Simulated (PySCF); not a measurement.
# Ways to converge the SCF of KSe⁺, part 2 of 2

PySCF 2.14.0; each run moves one setting of the base script, with the edits that it forces.

### Step 6. Cycle limit 200

Run 4 changes cycle limit: 50 → 200.

File input.py:

```python
from pyscf import gto, scf

mol = gto.M(
    atom='K 0 0 0; Se 0 0 2.645',
    basis='lanl2dz',
    ecp={'K': 'lanl2dz', 'Se': 'lanl2dz'},
    charge=1,
    spin=0,
    verbose=4,
)
mf = scf.UHF(mol)
mf.max_cycle = 200
mf.kernel()
mf.mulliken_pop()
mf.dip_moment()
print('orbital energies (hartree):', [e[max(0, n-3):n+3].round(4) for e, n in zip(mf.mo_energy, mol.nelec)])
```

On the command line:

```bash
$ OMP_NUM_THREADS=1 python input.py
```

The log of the run:

```text
[... 31 set-up lines left out, the same as in an earlier log ...]
SCF max_cycles = 200
[... 4 set-up lines left out, the same as in an earlier log ...]
init E= -22.391234599693

[... the frontier-level lines of each cycle are left out ...]

cycle= 1 E= -36.1926964550456  delta_E= -13.8  |g|= 0.591  |ddm|= 2.51
cycle= 2 E= -36.5984893194798  delta_E= -0.406  |g|= 0.106  |ddm|= 0.97
cycle= 3 E= -36.6151328170812  delta_E= -0.0166  |g|= 0.0362  |ddm|= 0.22
cycle= 4 E= -36.6230088860497  delta_E= -0.00788  |g|= 0.0362  |ddm|= 0.0974
cycle= 5 E= -36.6186141807444  delta_E= 0.00439  |g|= 0.0353  |ddm|= 0.0526
cycle= 6 E= -36.6113267064371  delta_E= 0.00729  |g|= 0.0514  |ddm|= 0.684
cycle= 7 E= -36.6013336952333  delta_E= 0.00999  |g|= 0.0149  |ddm|= 0.229
cycle= 8 E= -36.6018452770662  delta_E= -0.000512  |g|= 0.0154  |ddm|= 0.237
cycle= 9 E= -36.5996605893354  delta_E= 0.00218  |g|= 0.000609  |ddm|= 0.122
cycle= 10 E= -36.5996588269007  delta_E= 1.76e-06  |g|= 4.17e-05  |ddm|= 0.00385
cycle= 11 E= -36.5996588418196  delta_E= -1.49e-08  |g|= 3.84e-05  |ddm|= 0.000352
cycle= 12 E= -36.599658830153  delta_E= 1.17e-08  |g|= 5.82e-06  |ddm|= 0.000338
cycle= 13 E= -36.5996588299069  delta_E= 2.46e-10  |g|= 1.1e-07  |ddm|= 4.32e-05
Extra cycle  E= -36.5996588299069  delta_E= -4.26e-14  |g|= 7.03e-08  |ddm|= 2.93e-07
converged SCF energy = -36.5996588299069  <S^2> = 6.4037664e-13  2S+1 = 1
 ** Mulliken pop       alpha | beta **
pop of  0 K 3s        0.99867 | 0.99867
pop of  0 K 4s        0.02889 | 0.02889
pop of  0 K 5s       -0.00597 | -0.00597
pop of  0 K 3px       0.99457 | 0.99457
pop of  0 K 3py       0.99508 | 0.99508
pop of  0 K 3pz       0.99807 | 0.99807
pop of  0 K 4px       0.00800 | 0.00800
pop of  0 K 4py       0.01186 | 0.01186
pop of  0 K 4pz       0.00161 | 0.00161
pop of  0 K 5px      -0.00109 | -0.00109
pop of  0 K 5py      -0.00154 | -0.00154
pop of  0 K 5pz       0.00227 | 0.00227
pop of  1 Se 4s        0.22404 | 0.22404
pop of  1 Se 5s        0.77407 | 0.77407
pop of  1 Se 4px       0.11945 | 0.11945
pop of  1 Se 4py       0.38477 | 0.38477
pop of  1 Se 4pz       0.52309 | 0.52309
pop of  1 Se 5px       0.11589 | 0.11589
pop of  1 Se 5py       0.37299 | 0.37299
pop of  1 Se 5pz       0.45525 | 0.45525
In total             7.00000 | 7.00000
 ** Mulliken atomic charges   ( Nelec_alpha | Nelec_beta ) **
charge of  0K =      0.93910  (     4.03045      4.03045 )
charge of  1Se =      0.06090  (     2.96955      2.96955 )

WARN: System has nonzero charge 1; the dipole moment is origin-dependent.
Location of origin: [0. 0. 0.]

Dipole moment(X, Y, Z, Debye):  0.00000,  0.00000,  0.04325
orbital energies (hartree): [array([-1.0166, -0.5522, -0.5503, -0.256 , -0.1321, -0.0899]), array([-1.0166, -0.5522, -0.5503, -0.256 , -0.1321, -0.0899])]
```

Wall time 1.2 s (1 thread of Arm Neoverse N1, shared host).

Result: E(SCF) = -36.599659 Eh (no change), 13 cycles.

### Step 7. DIIS space 2

Run 5 changes DIIS space: default → 2.

File input.py:

```python
from pyscf import gto, scf

mol = gto.M(
    atom='K 0 0 0; Se 0 0 2.645',
    basis='lanl2dz',
    ecp={'K': 'lanl2dz', 'Se': 'lanl2dz'},
    charge=1,
    spin=0,
    verbose=4,
)
mf = scf.UHF(mol)
mf.diis_space = 2
mf.kernel()
mf.mulliken_pop()
mf.dip_moment()
print('orbital energies (hartree):', [e[max(0, n-3):n+3].round(4) for e, n in zip(mf.mo_energy, mol.nelec)])
```

On the command line:

```bash
$ OMP_NUM_THREADS=1 python input.py
```

The log of the run:

```text
[... 27 set-up lines left out, the same as in an earlier log ...]
diis_space = 2
[... 8 set-up lines left out, the same as in an earlier log ...]
init E= -22.391234599693

[... the frontier-level lines of each cycle are left out ...]

cycle= 1 E= -36.1926964550456  delta_E= -13.8  |g|= 0.591  |ddm|= 2.51
cycle= 2 E= -36.5984893194798  delta_E= -0.406  |g|= 0.106  |ddm|= 0.97
cycle= 3 E= -36.6151328170812  delta_E= -0.0166  |g|= 0.0362  |ddm|= 0.22
cycle= 4 E= -36.6229080799025  delta_E= -0.00778  |g|= 0.0362  |ddm|= 0.0957
cycle= 5 E= -36.6263614969277  delta_E= -0.00345  |g|= 0.0362  |ddm|= 0.0408
cycle= 6 E= -36.6284621111694  delta_E= -0.0021  |g|= 0.0359  |ddm|= 0.0251
cycle= 7 E= -36.6462946596145  delta_E= -0.0178  |g|= 0.0191  |ddm|= 0.26
cycle= 8 E= -36.6497284672902  delta_E= -0.00343  |g|= 0.00879  |ddm|= 0.195
cycle= 9 E= -36.6499521396319  delta_E= -0.000224  |g|= 0.00194  |ddm|= 0.0468
cycle= 10 E= -36.6499648826032  delta_E= -1.27e-05  |g|= 0.00104  |ddm|= 0.00475
cycle= 11 E= -36.6499716809835  delta_E= -6.8e-06  |g|= 0.000423  |ddm|= 0.00452
cycle= 12 E= -36.6499729636273  delta_E= -1.28e-06  |g|= 0.000215  |ddm|= 0.00178
cycle= 13 E= -36.6499733589856  delta_E= -3.95e-07  |g|= 2.98e-05  |ddm|= 0.00162
cycle= 14 E= -36.6499733605675  delta_E= -1.58e-09  |g|= 1.05e-05  |ddm|= 0.000103
cycle= 15 E= -36.6499733606823  delta_E= -1.15e-10  |g|= 5.62e-06  |ddm|= 3.24e-05
Extra cycle  E= -36.6499733608125  delta_E= -1.3e-10  |g|= 4.15e-06  |ddm|= 1.17e-05
converged SCF energy = -36.6499733608125  <S^2> = 1.0000011  2S+1 = 2.236069
 ** Mulliken pop       alpha | beta **
pop of  0 K 3s        0.99869 | 0.99869
pop of  0 K 4s        0.02953 | 0.02953
pop of  0 K 5s       -0.00595 | -0.00595
pop of  0 K 3px       0.99509 | 0.99455
pop of  0 K 3py       0.99455 | 0.99509
pop of  0 K 3pz       0.99807 | 0.99807
pop of  0 K 4px       0.01046 | 0.00649
pop of  0 K 4py       0.00649 | 0.01046
pop of  0 K 4pz       0.00197 | 0.00197
pop of  0 K 5px      -0.00158 | -0.00092
pop of  0 K 5py      -0.00092 | -0.00158
pop of  0 K 5pz       0.00229 | 0.00229
pop of  1 Se 4s        0.22395 | 0.22395
pop of  1 Se 5s        0.77374 | 0.77374
pop of  1 Se 4px       0.48760 | 0.03952
pop of  1 Se 4py       0.03950 | 0.48759
pop of  1 Se 4pz       0.51881 | 0.51881
pop of  1 Se 5px       0.43358 | 0.03524
pop of  1 Se 5py       0.03522 | 0.43357
pop of  1 Se 5pz       0.45891 | 0.45891
In total             7.00000 | 7.00000
 ** Mulliken atomic charges   ( Nelec_alpha | Nelec_beta ) **
charge of  0K =      0.94263  (     4.02869      4.02869 )
charge of  1Se =      0.05737  (     2.97131      2.97131 )

WARN: System has nonzero charge 1; the dipole moment is origin-dependent.
Location of origin: [0. 0. 0.]

Dipole moment(X, Y, Z, Debye): -0.00000,  0.00000,  0.01675
orbital energies (hartree): [array([-1.012 , -0.5987, -0.5476, -0.2061, -0.1319, -0.0906]), array([-1.012 , -0.5987, -0.5476, -0.2061, -0.1319, -0.0906])]
```

Run time: 1.2 s. Hardware: 1 thread of Arm Neoverse N1, shared host.

Outcome: E(SCF) = -36.649973 Eh (-1.3691 eV from the base), 15 cycles, ⟨S²⟩ = 1.000.

⟨S²⟩ = 1.00 against 0.00 for a pure state: the determinant is spin-contaminated.

### Step 8. Point-group symmetry on

Run 6 changes point-group symmetry: off → on.

File input.py:

```python
from pyscf import gto, scf

mol = gto.M(
    atom='K 0 0 0; Se 0 0 2.645',
    basis='lanl2dz',
    ecp={'K': 'lanl2dz', 'Se': 'lanl2dz'},
    charge=1,
    spin=0,
    symmetry=True,
    verbose=4,
)
mf = scf.UHF(mol)
mf.kernel()
mf.mulliken_pop()
mf.dip_moment()
print('orbital energies (hartree):', [e[max(0, n-3):n+3].round(4) for e, n in zip(mf.mo_energy, mol.nelec)])
```

On the command line:

```bash
$ OMP_NUM_THREADS=1 python input.py
```

The log of the run:

```text
[lines on the frontier levels of each cycle are left out]
[... 7 set-up lines left out, the same as in an earlier log ...]
[INPUT] symmetry True subgroup None
[... 6 set-up lines left out, the same as in an earlier log ...]
point group symmetry = Coov
symmetry origin: [0.         0.         3.20647303]
symmetry axis x: [1. 0. 0.]
symmetry axis y: [0. 1. 0.]
symmetry axis z: [0. 0. 1.]
num. orbitals of irrep A1 = 10
num. orbitals of irrep E1x = 5
num. orbitals of irrep E1y = 5
[... 6 set-up lines left out, the same as in an earlier log ...]
******** <class 'pyscf.scf.uhf_symm.SymAdaptedUHF'> ********
method = SymAdaptedUHF
[... 13 set-up lines left out, the same as in an earlier log ...]
Freeze 0 electrons in irreps []
    14 free electrons in irreps A1 E1x E1y
[... 1 set-up line left out, the same as in an earlier log ...]
init E= -22.391234599693

cycle= 1 E= -36.1880655234245  delta_E= -13.8  |g|= 0.59  |ddm|= 2.51
cycle= 2 E= -36.5766106723933  delta_E= -0.389  |g|= 0.139  |ddm|= 1.36
cycle= 3 E= -36.596525745519  delta_E= -0.0199  |g|= 0.0185  |ddm|= 0.224
cycle= 4 E= -36.5970215008963  delta_E= -0.000496  |g|= 0.0026  |ddm|= 0.0308
cycle= 5 E= -36.5970340454592  delta_E= -1.25e-05  |g|= 0.000193  |ddm|= 0.00545
cycle= 6 E= -36.5970341280577  delta_E= -8.26e-08  |g|= 1.75e-05  |ddm|= 0.000775
cycle= 7 E= -36.597034128653  delta_E= -5.95e-10  |g|= 1.25e-06  |ddm|= 6.38e-05
Extra cycle  E= -36.5970341286555  delta_E= -2.49e-12  |g|= 2.67e-07  |ddm|= 2.19e-06
converged SCF energy = -36.5970341286555  <S^2> = -1.2434498e-14  2S+1 = 1
 ** Mulliken pop       alpha | beta **
pop of  0 K 3s        0.99662 | 0.99662
pop of  0 K 4s        0.00604 | 0.00604
pop of  0 K 5s       -0.00029 | -0.00029
pop of  0 K 3px       0.99639 | 0.99639
pop of  0 K 3py       0.99639 | 0.99639
pop of  0 K 3pz       0.99192 | 0.99192
pop of  0 K 4px       0.01152 | 0.01152
pop of  0 K 4py       0.01152 | 0.01152
pop of  0 K 4pz       0.00094 | 0.00094
pop of  0 K 5px      -0.00140 | -0.00140
pop of  0 K 5py      -0.00140 | -0.00140
pop of  0 K 5pz       0.00189 | 0.00189
pop of  1 Se 4s        0.22329 | 0.22329
pop of  1 Se 5s        0.77043 | 0.77043
pop of  1 Se 4px       0.50692 | 0.50692
pop of  1 Se 4py       0.50692 | 0.50692
pop of  1 Se 4pz       0.00399 | 0.00399
pop of  1 Se 5px       0.48656 | 0.48656
pop of  1 Se 5py       0.48656 | 0.48656
pop of  1 Se 5pz       0.00517 | 0.00517
In total             7.00000 | 7.00000
 ** Mulliken atomic charges   ( Nelec_alpha | Nelec_beta ) **
charge of  0K =      0.97969  (     4.01016      4.01016 )
charge of  1Se =      0.02031  (     2.98984      2.98984 )

WARN: System has nonzero charge 1; the dipole moment is origin-dependent.
Location of origin: [0. 0. 0.]

Dipole moment(X, Y, Z, Debye):  0.00000,  0.00000,  0.69996
orbital energies (hartree): [array([-1.0174, -0.5513, -0.5513, -0.2566, -0.1333, -0.0884]), array([-1.0174, -0.5513, -0.5513, -0.2566, -0.1333, -0.0884])]
```

It took 1.2 s on 1 thread of Arm Neoverse N1, shared host.

Result: E(SCF) = -36.597034 Eh (+0.0714 eV from the base), 7 cycles.

### Step 9. Comparison

This closing draws on all 2 parts.

| run | E(SCF) (hartree) | from base (eV) | cycles | gap (eV) |
| --- | --- | --- | --- | --- |
| base | -36.599659 | 0 | 13 | 8.01 |
| level shift 0.5 hartree | -36.599659 | 0.0000 | 24 | 8.01 |
| second-order solver on | -36.649973 | -1.3691 | 4 macro | 9.29 |
| initial guess atom | -36.597034 | +0.0714 | 8 | 8.02 |
| cycle limit 200 | -36.599659 | 0.0000 | 13 | 8.01 |
| DIIS space 2 | -36.649973 | -1.3691 | 15 | 9.29 |
| point-group symmetry on | -36.597034 | +0.0714 | 7 | 8.02 |

Wall time on 1 thread of Arm Neoverse N1, shared host, start-up included: base 1.2 s; level shift 0.5 hartree 1.3 s; second-order solver on 1.5 s; initial guess atom 1.2 s; cycle limit 200 1.2 s; DIIS space 2 1.2 s; point-group symmetry on 1.2 s.

Distance from each run's final energy (log10 hartree) by cycle:

| run | cycle 1 | cycle 2 | cycle 3 | cycle 5 | cycle 8 | cycle 12 |
| --- | --- | --- | --- | --- | --- | --- |
| base | -0.4 | -2.9 | -1.8 | -1.7 | -2.7 | -9.6 |
| level shift 0.5 hartree | -1.3 | -2.3 | -2.8 | -2.1 | -3.0 | -4.6 |
| second-order solver on | -1.1 | -3.5 | < -11 | done | done | done |
| initial guess atom | -1.9 | -3.4 | -5.2 | -7.7 | < -11 | done |
| cycle limit 200 | -0.4 | -2.9 | -1.8 | -1.7 | -2.7 | -9.6 |
| DIIS space 2 | -0.3 | -1.3 | -1.5 | -1.6 | -3.6 | -6.4 |
| point-group symmetry on | -0.4 | -1.7 | -3.3 | -7.1 | done | done |

**Reading.** The SCF energy stays the same, to the digits that matter, with level shift 0.5 hartree or cycle limit 200. The largest comparable shift of the SCF energy, -1.369 eV, comes with the run “second-order solver on”. With second-order solver on the SCF ends in another solution, 1.37 eV lower: the path to self-consistency decides the state here. With initial guess atom the SCF ends in another solution, 0.07 eV higher: the path to self-consistency decides the state here. With DIIS space 2 the SCF ends in another solution, 1.37 eV lower: the path to self-consistency decides the state here. With point-group symmetry on the SCF ends in another solution, 0.07 eV higher: the path to self-consistency decides the state here. The base needs 13 cycles and the run with level shift 0.5 hartree needs 24.
